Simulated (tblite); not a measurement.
**CH6O2SeSi (SMILES CO[SiH](O)[SeH]): GFN1-xTB**

Aim: the electrostatic solvation energy at fixed shape (ddCPCM, ε = 80.2) of CH6O2SeSi at GFN1-xTB, from 2 runs. 

Program for the calculation: tblite 0.8.0.

3 further runs of the same task are left out: 1 that didn't finish, 2 set aside as unsound or not needed.

### 1 The molecule

CH6O2SeSi has 11 atoms, charge 0, and is taken as a singlet. As SMILES, `CO[SiH](O)[SeH]`. The shape comes from GFN2-xTB, which is rough for such elements, and wasn't checked as a minimum. This is one conformer, not always the lowest.

Bond lengths: C1–O2 1.396 Å, O2–Si3 1.605 Å, Si3–O4 1.611 Å, Si3–Se5 2.309 Å, C1–H6 1.092 Å, C1–H7 1.094 Å, C1–H8 1.090 Å, Si3–H9 1.453 Å, O4–H10 0.952 Å, Se5–H11 1.432 Å. Some angles: C1–O2–Si3 128.3°, O2–Si3–O4 100.9°, O2–Si3–Se5 110.6°, O4–Si3–Se5 111.5°, O2–C1–H6 110.3°, O2–C1–H7 111.1°, O2–C1–H8 107.9°, O2–Si3–H9 115.2°, O4–Si3–H9 114.2°, Se5–Si3–H9 104.6°.

### 2 A calculation of the kind “dissociation” at GFN1-xTB

start.xyz reads:

```xyz
11

C     -1.686320    -0.015810     0.696590
O     -0.304460     0.015680     0.894850
Si     0.835000     0.512200    -0.120470
O      2.162300     0.009660     0.640970
Se     0.598410    -0.515840    -2.174260
H     -2.114500     0.977210     0.848920
H     -1.931860    -0.354490    -0.313930
H     -2.112770    -0.708220     1.422520
H      0.822100     1.934010    -0.418950
H      3.003140    -0.003930     0.194360
H      0.728950    -1.850470    -1.670610
```

job.py reads:

```python
import json
import numpy as np
from tblite.interface import Calculator
from tblite.interface import symbols_to_numbers

symbols = list(map(str, np.loadtxt("start.xyz", skiprows=2, usecols=0, dtype=str, ndmin=1)))
numbers = np.array(symbols_to_numbers(symbols))
positions = np.loadtxt("start.xyz", skiprows=2, usecols=(1, 2, 3), ndmin=2) / 0.529177210903

def run(atoms, charge, uhf):
    tb = Calculator("GFN1-xTB", numbers[atoms], positions[atoms], charge=charge, uhf=uhf)
    tb.set("verbosity", 0)
    return tb.singlepoint()

sp = run(list(range(len(numbers))), 0, 0)
a, b = [1, 2, 3, 4, 8, 9, 10], [0, 5, 6, 7]  # atoms on either side of the bond
channels = [[0, 1, 0, 1], [1, 0, -1, 0], [-1, 0, 1, 0]]  # charge and unpaired electrons of a, then of b
print(f"whole molecule: E = {sp.get('energy'):.8f} Eh")
print("fragment a:", " ".join(symbols[i] for i in a), "  fragment b:", " ".join(symbols[i] for i in b))
de = []
for qa, na, qb, nb in channels:
    ea, eb = run(a, qa, na).get("energy"), run(b, qb, nb).get("energy")
    de.append(float(ea + eb - sp.get("energy")))
    print(f"a({qa:+d}, {na}) + b({qb:+d}, {nb}): E(a) = {ea:.6f}, E(b) = {eb:.6f} Eh, snapping energy {de[-1] * 2625.4996:.3f} kJ/mol")
out = {k: np.asarray(sp.get(k)).tolist() for k in ("energy", "gradient", "charges", "dipole", "orbital-energies", "orbital-occupations")}
out.update(symbols=symbols, positions=(positions * 0.529177210903).tolist(), snap=de)
json.dump(out, open("results.json", "w"))
```

Command:

```bash
$ python job.py
```

Output:

```text
whole molecule: E = -20.12828244 Eh
fragment a: O Si O Se H H H   fragment b: C H H H
a(+0, 1) + b(+0, 1): E(a) = -16.316823, E(b) = -3.623478 Eh, snapping energy 493.545 kJ/mol
a(+1, 0) + b(-1, 0): E(a) = -15.759168, E(b) = -3.823676 Eh, snapping energy 1432.049 kJ/mol
a(-1, 0) + b(+1, 0): E(a) = -16.620684, E(b) = -3.040065 Eh, snapping energy 1227.509 kJ/mol
```

It took 0.43 s on 1 thread of Intel Xeon at 2.50GHz (Skylake/Cascade Lake), shared host; peak memory 0.069 GiB.

### 3 A calculation of the kind “dissociation” at GFN1-xTB (ddCPCM ε = 80.2)

calc.py reads:

```python
import json
import numpy as np
from tblite.interface import Calculator

symbols = ["C", "O", "Si", "O", "Se", "H", "H", "H", "H", "H", "H"]
numbers = np.array([6, 8, 14, 8, 34, 1, 1, 1, 1, 1, 1])
positions = np.array([  # bohr
    [-3.186683, -0.029877, 1.316364],
    [-0.575346, 0.029631, 1.691021],
    [1.577921, 0.967918, -0.227655],
    [4.086155, 0.018255, 1.211258],
    [1.130831, -0.974796, -4.108756],
    [-3.995826, 1.846659, 1.604226],
    [-3.650686, -0.669889, -0.593242],
    [-3.992557, -1.338342, 2.688173],
    [1.553544, 3.654749, -0.791701],
    [5.675112, -0.007427, 0.367287],
    [1.377516, -3.496882, -3.156995],
])

def run(atoms, charge, uhf):
    tb = Calculator("GFN1-xTB", numbers[atoms], positions[atoms], charge=charge, uhf=uhf)
    tb.set("verbosity", 0)
    tb.add("ddX-solvation", 80.2, "cpcm")
    return tb.singlepoint()

sp = run(list(range(len(numbers))), 0, 0)
a, b = [0, 1, 2, 3, 4, 5, 7, 8, 9, 10], [6]  # atoms on either side of the bond
channels = [[0, 1, 0, 1], [1, 0, -1, 0]]  # charge and unpaired electrons of a, then of b
print(f"whole molecule: E = {sp.get('energy'):.8f} Eh")
print("fragment a:", " ".join(symbols[i] for i in a), "  fragment b:", " ".join(symbols[i] for i in b))
de = []
for qa, na, qb, nb in channels:
    ea, eb = run(a, qa, na).get("energy"), run(b, qb, nb).get("energy")
    de.append(float(ea + eb - sp.get("energy")))
    print(f"a({qa:+d}, {na}) + b({qb:+d}, {nb}): E(a) = {ea:.6f}, E(b) = {eb:.6f} Eh, snapping energy {de[-1] * 2625.4996:.3f} kJ/mol")
out = {k: np.asarray(sp.get(k)).tolist() for k in ("energy", "gradient", "charges", "dipole", "orbital-energies", "orbital-occupations")}
out.update(symbols=symbols, positions=(positions * 0.529177210903).tolist(), snap=de)
json.dump(out, open("results.json", "w"))
```

Command:

```bash
$ python calc.py
```

Output:

```text
whole molecule: E = -20.13713736 Eh
fragment a: C O Si O Se H H H H H   fragment b: H
a(+0, 1) + b(+0, 1): E(a) = -19.506259, E(b) = -0.401429 Eh, snapping energy 602.417 kJ/mol
a(+1, 0) + b(-1, 0): E(a) = -19.120957, E(b) = -0.768801 Eh, snapping energy 649.493 kJ/mol
```

Run time: 2.5 s. Hardware: 1 thread of Intel Xeon at 2.50GHz (Skylake/Cascade Lake), shared host; peak memory 0.069 GiB.

### 4 Results

Level: GFN1-xTB.

| quantity | value |
| --- | --- |
| gas phase: total energy | -20.12828 Eh |
| gas phase: dipole moment | 1.10 D |
| gas phase: HOMO energy | -9.99 eV |
| gas phase: LUMO energy | -3.93 eV |
| gas phase: HOMO–LUMO gap | 6.06 eV |
| gas phase: largest force on an atom | 1.617 eV/Å |
| ddCPCM, ε = 80.2: total energy | -20.13714 Eh |
| ddCPCM, ε = 80.2: dipole moment | 1.28 D |
| ddCPCM, ε = 80.2: HOMO energy | -9.99 eV |
| ddCPCM, ε = 80.2: LUMO energy | -3.88 eV |
| ddCPCM, ε = 80.2: HOMO–LUMO gap | 6.11 eV |
| ddCPCM, ε = 80.2: largest force on an atom | 1.952 eV/Å |
| energy change from gas to solvent at fixed shape | -0.241 eV |

**Reading.** The solvent model (ddCPCM, ε = 80.2) lowers the energy by 0.24 eV (−5.6 kcal/mol) at the same shape. It holds the electrostatic part alone, without cavity or dispersion terms. The largest force (ddCPCM, ε = 80.2) is 1.95 eV/Å: the shape isn't a stationary point for this species at this level. The largest force (gas phase) is 1.62 eV/Å: the shape isn't a stationary point for this species at this level.
